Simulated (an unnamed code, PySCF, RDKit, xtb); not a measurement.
# Which structure has the formula C2H4LiSi?

Task: start from the formula C2H4LiSi (odd number of electrons), draw up candidate structures, narrow them down in stages, and characterise the one that lies lowest at 298.15 K.

Plan: many cheap relaxations first (GFN2-xTB), then density-functional screening, relaxation at r2SCAN-D4/def2-SVP, vibrations and a final energy. The numbers are computed, not measured.

6 further runs of the same task are left out: 1 that didn't finish, 5 set aside as unsound or not needed.

## (1) Candidates

A program enumerates the bonding patterns with one Lewis structure each (two rings at most, one unusual centre or charged pair), with their diastereomers. O–O, O–halogen and N–halogen bonds and N–N–N chains are not drawn. That gives 72 candidates.

c007 [Li][C](C)=[SiH]; c027 [CH]=[Si+][Li-][CH3]; c029 [Li]/[CH]=C\[SiH2]; c078 C=[C][Li-][SiH2+]; c098 [Li][Si](=[CH])C; c111 [Li-]1[CH]C[SiH+]1; c113 [Li][C][SiH2][CH2]; c140 [LiH-][SiH+][C]=C; c174 [Li][C@H]([CH2])[SiH]; c206 [Li]/[C]=C\[SiH3]; c223 [CH2][Si@@H]1[Li-][CH+]1; c231 [SiH2][C@@H]1[Li-][CH+]1; c252 [CH]=[CH][Li-][SiH2+]; c253 [Li][CH2][Si]=C; c265 [Li][Si]C[CH2]; c295 [Li-]1[CH2][CH][SiH+]1; c300 [Li][SiH2][C]=C; c321 [Li]/[SiH]=[C]\C; c340 [Li][CH]C[SiH]; c347 [Li]/[SiH]=[C]/C; c361 [CH2+][Li-][CH]=[SiH]; c378 [Li][Si@H-](=[CH])[CH2+]; c397 [Li][C](=[CH])[SiH3]; c438 [Li]/[Si]=C/C; c444 [CH2][C@@H]1[Li-][SiH+]1; c474 [Li][C]C[SiH2]; c487 [Li]/[C]=C/[SiH3]; c495 [LiH-][Si+]1[CH]C1; c510 [Li]/[Si]=C\C; c546 [Li]/[CH]=[Si]/C; c561 [CH2+][Li-][C]=[SiH2]; c570 [LiH-]/[Si+]=[C]\C; c596 [Li]/[CH]=[C]/[SiH3]; c599 [CH2][C+]1[Li-][SiH2]1; c613 [Li]/[C]=[SiH]\C; c618 [Li][C]1C[SiH2]1; c659 [LiH-]/[Si+]=C\[CH2]; c660 [Li][SiH2]C=[CH]; c667 [Li][CH2][SiH]=[CH]; c676 [Li][C@@H]1C[SiH]1; and 32 more.

Candidates are built by distance geometry, with a force field where one applies, in up to four conformers (letters a to d). 10 starts with atoms placed at random are added, to find patterns that the rules miss.

## (2) Cheap relaxation of all starts

All 91 starts are relaxed the same way. One of them, c113a (enumerated, embedded by distance geometry and UFF), in full:

start.xyz reads:

```xyz
8
c113a
C      0.875442    -0.765144     1.109085
C      0.416896     2.213919     1.499720
Li     2.869530    -0.479534     1.504748
Si    -0.111094     0.538782     2.015821
H      0.127027     0.399468     3.478409
H     -1.532699     0.358970     1.736408
H      1.505408     2.377917     1.711789
H     -0.166212     3.013541     2.053263
```

The run is started by

```console
$ xtb start.xyz --gfn 2 --opt --uhf 1
```

The log of the run, cut to the lines that bear on the results:

```text
* xtb version 6.7.1
[...]
          :  # basis functions                  26          :
[...]
          :  # electrons                        17          :
[...]
          :  Hamiltonian                  GFN2-xTB          :
[...]
          :  net charge                          0          :
          :  unpaired electrons                  1          :
[...]
   *** convergence criteria satisfied after 23 iterations ***
[...]
   *** GEOMETRY OPTIMIZATION CONVERGED AFTER 32 ITERATIONS ***
[...]
   *** convergence criteria satisfied after 3 iterations ***
[...]
         ::                     SUMMARY                     ::
         :::::::::::::::::::::::::::::::::::::::::::::::::::::
         :: total energy              -8.144159825908 Eh    ::
         :: gradient norm              0.000656264392 Eh/a0 ::
         :: HOMO-LUMO gap              1.653960333784 eV    ::
         ::.................................................::
         :: SCC energy                -8.250441256430 Eh    ::
         :: -> isotropic ES            0.033564089255 Eh    ::
         :: -> anisotropic ES          0.006887576498 Eh    ::
         :: -> anisotropic XC         -0.000107545358 Eh    ::
         :: -> dispersion             -0.004191840811 Eh    ::
         :: repulsion energy           0.106281430522 Eh    ::
         :: add. restraining           0.000000000000 Eh    ::
         :: total charge              -0.000000000000 e     ::
         :::::::::::::::::::::::::::::::::::::::::::::::::::::
[...]
         9        1.0000           -0.2603190              -7.0836 (HOMO)
        10                         -0.1995371              -5.4297 (LUMO)
[...]
     #   Z          covCN         q      C6AA      α(0)
     1   6          2.622    -0.324    37.152     9.969
     2   6          3.748    -0.151    23.483     6.912
     3   3          0.816     0.393    41.990    20.364
     4  14          3.600     0.351   101.863    19.385
     5   1          0.919    -0.121     6.372     3.948
     6   1          0.919    -0.121     6.373     3.948
     7   1          0.925    -0.013     3.302     2.842
     8   1          0.925    -0.013     3.297     2.840
[...]
     #   Z sym  total        # sym  WBO       # sym  WBO       # sym  WBO
 ---------------------------------------------------------------------------
     1   6      3.064 --     4      1.107     2      1.036     3      0.787
     2   6      3.936 --     1      1.036     7      0.959     8      0.959
                             4      0.853
     3   3      1.007 --     1      0.787     4      0.121
     4  14      3.790 --     1      1.107     5      0.856     6      0.856
                             2      0.853     3      0.121
     5   1      0.985 --     4      0.856
     6   1      0.985 --     4      0.856
     7   1      0.999 --     2      0.959
     8   1      0.999 --     2      0.959
 ---------------------------------------------------------------------------
[...]
molecular dipole:
                 x           y           z       tot (Debye)
 q only:        1.436      -0.749      -0.393
   full:        1.914      -0.372      -0.599       5.183
molecular quadrupole (traceless):
[...]
          | TOTAL ENERGY               -8.144159825908 Eh   |
          | GRADIENT NORM               0.000656264392 Eh/α |
          | HOMO-LUMO GAP               1.653960333784 eV   |
           -------------------------------------------------
[...]
```

## (3) Distinct minima at GFN2-xTB

91 of the 91 relaxations converged; 44 ended on a minimum already found. 47 distinct structures remain, the lowest 22 here:

| label | start | SMILES after | spin | energy (kcal/mol) | note |
| --- | --- | --- | --- | --- | --- |
| c978a | drawn and random | [LiH]1[CH2][CH][Si]1 ‡ | doublet | 0.0 | bonds changed |
| c211 | random | [LiH]1[CH2][CH][Si]1 ‡ | doublet | 0.3 |  |
| c495a | drawn | [LiH][Si][CH][CH2] ‡ | doublet | 7.0 | bonds changed |
| c295a | drawn and random | [Li][SiH]C=C | doublet | 17.8 | bonds changed |
| c444a | drawn | [Li][SiH]C=C | doublet | 20.9 | bonds changed |
| c265b | drawn | [Li][Si]1CC1 | doublet | 22.3 | bonds changed |
| c140a | drawn and random | [LiH]1[CH2][C][SiH]1 ‡ | doublet | 25.0 | bonds changed |
| c438a | drawn | [Li]/[Si]=C/C | doublet | 26.7 |  |
| c936a | drawn | [LiH][Si][C][CH3] ‡ | doublet | 27.0 |  |
| c510a | drawn | [Li]/[Si]=C\C | doublet | 27.6 |  |
| c948a | drawn | [Li]/[CH]=[C]\[SiH3] | doublet | 31.1 |  |
| c397a | drawn | [SiH3][C]1[Li][CH]1 ‡ | doublet | 32.5 | bonds changed |
| c596a | drawn | [SiH3][C]1[Li][CH]1 ‡ | doublet | 33.4 | bonds changed |
| c899 | random | [LiH][C][C][SiH3] ‡ | doublet | 36.2 |  |
| c029a | drawn | [Li]1[CH][CH][SiH2]1 ‡ | doublet | 37.0 | bonds changed |
| c599a | drawn | [SiH2][C]1[Li][CH2]1 ‡ | doublet | 37.2 | bonds changed |
| c137 | random | [LiH][C]1[CH][SiH2]1 ‡ | doublet | 37.9 |  |
| c737a | drawn | [Li]/[CH]=C/[SiH2] | doublet | 38.0 |  |
| c206a | drawn | [Li]/[C]=C\[SiH3] | doublet | 38.6 |  |
| c300a | drawn | [H]1[Li]2[SiH2][C][CH]12 ‡ | doublet | 40.0 | bonds changed |
| c903 | random and drawn | [CH][C][Li][SiH3] ‡ | doublet | 41.1 |  |
| c111a | drawn | [Li]1[CH][CH2][SiH]1 ‡ | doublet | 41.3 |  |

‡ marks the bonded skeleton alone, with all bonds drawn single: no Lewis structure was assigned that passes a check against the bond lengths.

GFN2-xTB has no spin polarisation, so it can't rank spin states and is rough for open shells.

## (4) Single points on the low minima

A choice of the minima (the low ones first, few conformers of a pattern, up to a cap) and the lowest that fell apart get a single point at r2SCAN-D4/def2-SVP on the tight-binding geometry, and one at HF/STO-3G for comparison. The first, c978a:

input.yaml reads:

```yaml
basis:
  gaussian:
    orbitals: def2-SVP
crystal:
  periodic: [false, false, false]
  atoms:
    - {symbol: C, position_ang: [-0.638272, 0.422958, -0.248860]}
    - {symbol: C, position_ang: [0.160210, 0.122396, 0.794481]}
    - {symbol: Li, position_ang: [-1.470855, -1.461350, 0.937191]}
    - {symbol: Si, position_ang: [-2.461381, 0.658940, -0.087017]}
    - {symbol: H, position_ang: [-2.348465, -2.394668, 1.533720]}
    - {symbol: H, position_ang: [-0.175548, 0.520135, -1.226219]}
    - {symbol: H, position_ang: [1.222146, -0.028007, 0.696490]}
    - {symbol: H, position_ang: [-0.224578, 0.087041, 1.807030]}
magnetization:
  spin_polarized: true
  initial_magnetization: 1
hamiltonian:
  xc: r2scan
  dispersion: d4
scf:
  lower_state_search: "off"
```

The run is started by

```console
$ dft run input.yaml --threads 1 --pin off --max-ram 2610MiB --events-out events.jsonl --progress --plain --runs-dir runs
```

The log of the run, cut to the lines that bear on the results:

```text
Warning: RAYON_NUM_THREADS=1 ignored (pool sized by the plan → 1); use --threads N
Functional definition: r2SCAN
  name "r2SCAN"
[...]
880 factors; their error is unknown
[...]
mean field -10210.63816237 eV, -375.2340314479 hartree, gradient 5.9e-6 eV, S^2 0.889207; 0 other end points of the search recorded, 0 dependent functions left out
reference -10210.63818518 eV, -375.2340322861 hartree; 17, 16 occupied and 58, 59 virtual orbitals, 880 factors
Total energy: -10210.67315790 eV, -375.2353175098 hartree
Checks for a lower state left out: stability, starts, cluster_reference, orbital_swaps, neighbouring_geometries, increment
```

Wall time 6.6 s (1 thread of Arm Neoverse V1, shared host).

Relative energies in kcal/mol, each column from its lowest structure that stays in one piece:

| label | SMILES | spin | GFN2-xTB | HF/STO-3G | r2SCAN-D4/def2-SVP |
| --- | --- | --- | --- | --- | --- |
| c295a | [Li][SiH]C=C | doublet | 17.8 | 0.0 | 0.0 |
| c444a | [Li][SiH]C=C | doublet | 20.9 | 1.9 | 1.9 |
| c265b | [Li][Si]1CC1 | doublet | 22.3 | 3.1 | 5.1 |
| c978a | [LiH]1[CH2][CH][Si]1 ‡ | doublet | 0.0 | 17.9 | 52.7 |
| c211 | [LiH]1[CH2][CH][Si]1 ‡ | doublet | 0.3 | 18.1 | 53.5 |
| c495a | [LiH][Si][CH][CH2] ‡ | doublet | 7.0 | 18.2 | 56.9 |
| c122 | [H][H].[LiH][Si]1[C][CH]1 ‡ | doublet | 65.1 | 101.3 | 103.8 |

‡ marks the bonded skeleton alone, with all bonds drawn single: no Lewis structure was assigned that passes a check against the bond lengths.

## (5) Third filter: density-functional geometries

3 candidates are relaxed at r2SCAN-D4/def2-SVP (chosen among the lowest in one piece). The first, c295a:

input.yaml reads:

```yaml
crystal:
  periodic: [false, false, false]
  atoms:
    - {symbol: C, position_ang: [-1.347093, -1.316582, 0.617614]}
    - {symbol: C, position_ang: [-0.226302, -0.590685, 0.725804]}
    - {symbol: Li, position_ang: [-2.499316, 1.380041, -0.315107]}
    - {symbol: Si, position_ang: [-0.165606, 1.220193, 0.326692]}
    - {symbol: H, position_ang: [-2.282318, -0.843138, 0.282728]}
    - {symbol: H, position_ang: [-1.413840, -2.368715, 0.842759]}
    - {symbol: H, position_ang: [0.659837, -1.117195, 1.064050]}
    - {symbol: H, position_ang: [1.256714, 1.557351, 0.575149]}
basis:
  gaussian:
    orbitals: def2-SVP
magnetization:
  spin_polarized: true
  initial_magnetization: 1
hamiltonian:
  xc: r2scan
  dispersion: d4
relax:
  f_tol: 0.003
```

The run is started by

```console
$ dft run input.yaml --threads 1 --pin off --max-ram 2610MiB --events-out events.jsonl --progress --plain --runs-dir runs
```

The log of the run, cut to the lines that bear on the results:

```text
Warning: RAYON_NUM_THREADS=1 ignored (pool sized by the plan → 1); use --threads N
[...]
[... 2 set-up lines as earlier in the session ...]
[...]
880 factors; their error is unknown
[...]
mean field -10212.92049749 eV, -375.3179057167 hartree, gradient 2.3e-5 eV, S^2 0.777660; 0 other end points of the search recorded, 0 dependent functions left out
[...]
reference -10212.92051455 eV, -375.3179063434 hartree; 17, 16 occupied and 58, 59 virtual orbitals, 880 factors
relax step   1: F+E_penalty+E_count = -10212.95920161 eV  Δ(F+E_penalty+E_count) = +0.000e0 eV  max|allowed force component| = 6.390e-1 eV/Å  Δτ_max = 0.0000 Å  (38 SCF iters, accepted)
[...]
relax step   3: F+E_penalty+E_count = -10213.08133260 eV  Δ(F+E_penalty+E_count) = -3.810e-2 eV  max|allowed force component| = 1.310e-1 eV/Å  Δτ_max = 0.1951 Å  (37 SCF iters, accepted)
[...]
reference -10213.11316007 eV, -375.3249859359 hartree; 17, 16 occupied and 58, 59 virtual orbitals, 880 factors
Total energy: -10213.15080335 eV, -375.3263693008 hartree
Atom 0 at    -1.317311    -1.558656     0.684525 Å, force     0.000801     0.000845     0.000066 eV/Å
Atom 1 at    -0.281081    -0.681872     0.731469 Å, force    -0.000655     0.000024    -0.000133 eV/Å
Atom 2 at    -2.276346     2.364667    -0.486080 Å, force    -0.000318     0.000249    -0.000042 eV/Å
Atom 3 at    -0.354880     1.123000     0.284579 Å, force     0.000750    -0.000514     0.000207 eV/Å
Atom 4 at    -2.320950    -1.246498     0.363282 Å, force    -0.000163     0.000089    -0.000175 eV/Å
Atom 5 at    -1.209649    -2.614293     0.961772 Å, force     0.000312    -0.000186     0.000106 eV/Å
Atom 6 at     0.687006    -1.086322     1.065967 Å, force    -0.000216    -0.000277     0.000092 eV/Å
Atom 7 at     1.055287     1.621244     0.514175 Å, force    -0.000511    -0.000230    -0.000121 eV/Å
Dipole moment:    -1.093722     0.808395    -0.462858 e Å
```

Run time: 96 s. Hardware: 1 thread of Arm Neoverse V1, shared host.

Energy change by step (eV): 0.0000, -0.0840, -0.1221, -0.1534, -0.1720, -0.1813, -0.1904, -0.1908, -0.1915, -0.1916, -0.1916.

After the run. Bond lengths: C1–C2 1.358 Å, C2–Si4 1.861 Å, Li3–Si4 2.414 Å, C1–H5 1.099 Å, C1–H6 1.097 Å, C2–H7 1.101 Å, Si4–H8 1.513 Å. Angles: C1–C2–Si4 126.0°, C2–Si4–Li3 127.4°, C1–C2–H7 116.4°, Si4–C2–H7 117.6°, C2–C1–H5 121.6°, C2–C1–H6 122.5°, C2–Si4–H8 104.2°, Li3–Si4–H8 128.4°, H5–C1–H6 115.9°.

## (6) Ranking at r2SCAN-D4/def2-SVP

| label | spin | r2SCAN-D4/def2-SVP (kcal/mol) | r2SCAN-D4/def2-SVP, relaxed (kcal/mol) | time |
| --- | --- | --- | --- | --- |
| c444a | doublet | 1.9 | 0.0 | 99 s |
| c295a | doublet | 0.0 | 0.0 | 96 s |
| c265b | doublet | 5.1 | 2.8 | 92 s |

c444a: Bond lengths: C1–C2 1.359 Å, C2–Si4 1.859 Å, Li3–Si4 2.407 Å, C1–H5 1.097 Å, C1–H6 1.098 Å, C2–H7 1.102 Å, Si4–H8 1.516 Å. Angles: C1–C2–Si4 126.6°, C2–Si4–Li3 128.2°, C1–C2–H7 116.2°, Si4–C2–H7 117.1°, C2–C1–H5 121.3°, C2–C1–H6 122.2°, C2–Si4–H8 103.7°, Li3–Si4–H8 128.1°, H5–C1–H6 116.5°.

c295a: Bond lengths: C1–C2 1.358 Å, C2–Si4 1.861 Å, Li3–Si4 2.414 Å, C1–H5 1.099 Å, C1–H6 1.097 Å, C2–H7 1.101 Å, Si4–H8 1.513 Å. Angles: C1–C2–Si4 126.0°, C2–Si4–Li3 127.4°, C1–C2–H7 116.4°, Si4–C2–H7 117.6°, C2–C1–H5 121.6°, C2–C1–H6 122.5°, C2–Si4–H8 104.2°, Li3–Si4–H8 128.4°, H5–C1–H6 115.9°.

c265b: Bond lengths: C1–C2 1.514 Å, C1–Si4 1.919 Å, C2–Si4 1.919 Å, Li3–Si4 2.391 Å, C1–H5 1.098 Å, C1–H6 1.098 Å, C2–H7 1.098 Å, C2–H8 1.098 Å. Some angles: C1–C2–Si4 66.8°, C2–C1–Si4 66.8°, C1–Si4–C2 46.5°, C1–Si4–Li3 139.6°, C2–Si4–Li3 139.6°, C1–C2–H7 117.5°, C1–C2–H8 117.0°, Si4–C2–H7 118.9°, Si4–C2–H8 117.7°, C2–C1–H5 117.5°.

## (7) Vibrations and thermal terms

The lowest few in one piece go on as finalists. Harmonic vibrations at r2SCAN-D4/def2-SVP test each finalist and give the zero-point energy and the thermal terms. The first, c444a:

input.yaml reads:

```yaml
crystal:
  periodic: [false, false, false]
  atoms:
    - symbol: C
      position_ang: [-2.071482, 0.216965, 0.969918]
    - symbol: C
      position_ang: [-1.147886, -0.250065, 0.089419]
    - symbol: Li
      position_ang: [2.303666, -1.501404, -1.050902]
    - symbol: Si
      position_ang: [0.623729, -0.672261, 0.459923]
    - symbol: H
      position_ang: [-1.819215, 0.386980, 2.023765]
    - symbol: H
      position_ang: [-3.102902, 0.443685, 0.671081]
    - symbol: H
      position_ang: [-1.491507, -0.390168, -0.948343]
    - symbol: H
      position_ang: [0.761945, -0.371832, 1.939330]
basis:
  gaussian:
    orbitals: def2-SVP
magnetization:
  spin_polarized: true
  initial_magnetization: 1
hamiltonian:
  xc: {name: r2SCAN}
  dispersion: d4
scf:
  lower_state_search: "off"
phonons: {}
```

The run is started by

```console
$ dft run input.yaml --threads 1 --pin off --max-ram 2610MiB --events-out events.jsonl --progress --plain --runs-dir runs
```

The log of the run, cut to the lines that bear on the results:

```text
Warning: RAYON_NUM_THREADS=1 ignored (pool sized by the plan → 1); use --threads N
[... 2 set-up lines as earlier in the session ...]
[...]
880 factors; their error is unknown
[...]
mean field -10213.11488084 eV, -375.3250491730 hartree, gradient 9.3e-6 eV, S^2 0.780099; 0 other end points of the search recorded, 0 dependent functions left out
[...]
reference -10213.11489853 eV, -375.3250498232 hartree; 17, 16 occupied and 58, 59 virtual orbitals, 880 factors
[...]
880 factors; their error is unknown
mean field -10213.11468244 eV, -375.3250418819 hartree, gradient 3.1e-6 eV, S^2 0.779748; 0 other end points of the search recorded, 0 dependent functions left out
[...]
reference -10213.11470013 eV, -375.3250425320 hartree; 17, 16 occupied and 58, 59 virtual orbitals, 880 factors
[...]
880 factors; their error is unknown
[...]
Atom 1 at    -1.147886    -0.250065     0.089419 Å, force    -0.000082     0.000654     0.000853 eV/Å
Atom 2 at     2.303666    -1.501404    -1.050902 Å, force     0.000293    -0.000026     0.000142 eV/Å
Atom 3 at     0.623729    -0.672261     0.459923 Å, force    -0.000847     0.000045    -0.000110 eV/Å
Atom 4 at    -1.819215     0.386980     2.023765 Å, force     0.000581    -0.000218    -0.000294 eV/Å
Atom 5 at    -3.102902     0.443685     0.671081 Å, force     0.000309    -0.000092    -0.000379 eV/Å
Atom 6 at    -1.491507    -0.390168    -0.948343 Å, force    -0.000079    -0.000192    -0.000230 eV/Å
Atom 7 at     0.761945    -0.371832     1.939330 Å, force     0.000271    -0.000069    -0.000158 eV/Å
Dipole moment:     1.045083    -0.512217    -0.924574 e Å
Vibrations: 66.63 113.16 310.73 331.24 473.36 487.37 657.30 766.20 883.85 1002.30 1005.54 1265.96 1371.19 1547.83 2097.21 3088.21 3105.45 3201.75 cm⁻¹, zero-point energy 1.349895 eV
Checks for a lower state left out: stability, starts, cluster_reference, orbital_swaps, neighbouring_geometries, increment
```

It took 2.9 min on 1 thread of Arm Neoverse V1, shared host.

## (8) Zero-point energy and free-energy terms

At 298.15 K and 1 atm, ideal gas, rigid rotor and harmonic oscillator:

| label | SMILES | spin | point group | lowest mode (cm⁻¹) | zero-point (kcal/mol) | G − E (kcal/mol) |
| --- | --- | --- | --- | --- | --- | --- |
| c444a | [Li][SiH]C=C | doublet | Cs | 67 | 31.1 | 12.6 |
| c295a | [Li][SiH]C=C | doublet | Cs | 96 | 31.0 | 12.4 |
| c265b | [Li][Si]1CC1 | doublet | Cs | 72 | 33.3 | 14.9 |

## (9) The final energy

Each finalist gets a single point at CCSD(T)/def2-SVP + MP2/def2-TZVPP - MP2/def2-SVP.

c444a, CCSD(T)/def2-SVP:

input.yaml reads:

```yaml
basis:
  gaussian: {orbitals: def2-SVP}
crystal:
  periodic: [false, false, false]
  atoms:
    - {symbol: C, position_ang: [-2.071482, 0.216965, 0.969918]}
    - {symbol: C, position_ang: [-1.147886, -0.250065, 0.089419]}
    - {symbol: Li, position_ang: [2.303666, -1.501404, -1.050902]}
    - {symbol: Si, position_ang: [0.623729, -0.672261, 0.459923]}
    - {symbol: H, position_ang: [-1.819215, 0.386980, 2.023765]}
    - {symbol: H, position_ang: [-3.102902, 0.443685, 0.671081]}
    - {symbol: H, position_ang: [-1.491507, -0.390168, -0.948343]}
    - {symbol: H, position_ang: [0.761945, -0.371832, 1.939330]}
magnetization: {spin_polarized: true, initial_magnetization: 1}
correlation: {method: ccsd_t, frozen_orbitals: {H: 0, C: 1, Li: 0, Si: 5}}
scf: {omitted_lower_state_checks: [cluster_reference]}
```

The run is started by

```console
$ dft run input.yaml --threads 1 --pin off --max-ram 2610MiB --events-out events.jsonl --progress --plain --runs-dir runs
```

The log of the run, cut to the lines that bear on the results:

```text
Warning: RAYON_NUM_THREADS=1 ignored (pool sized by the plan → 1); use --threads N
Functional definition: HF
  name "HF"
[...]
797 factors; integrals over basis functions are off by at most 1.2e-3 eV
[...]
mean field -10183.40132729 eV, -374.2330962207 hartree, gradient 8.7e-6 eV, S^2 0.952769; 2 other end points of the search recorded, 0 dependent functions left out
7 core orbitals not correlated: weight in the atoms' cores, before any rotation towards them, 1.000 or more for the frozen orbitals, at most 0.000 for the correlated occupied ones
reference -10183.40132729 eV, -374.2330962207 hartree; 10, 9 occupied and 58, 59 virtual orbitals, 797 factors
second order -9.34282767 eV of doubles, -0.00000000 eV of singles
cycle   1  -10.12979883 eV  change   -7.9e-1 eV  update   9.7e-2
[...]
cycle  13  -10.72316048 eV  change   -1.2e-5 eV  update   1.2e-5
perturbative correction -0.39149714 eV, -0.0143872547 hartree
Total energy: -10194.51598492 eV, -374.6415523547 hartree
Checks for a lower state left out: cluster_reference
```

Run time: 11 s. Hardware: 1 thread of Arm Neoverse V1, shared host.

(Part 1 of 2 ends here.)
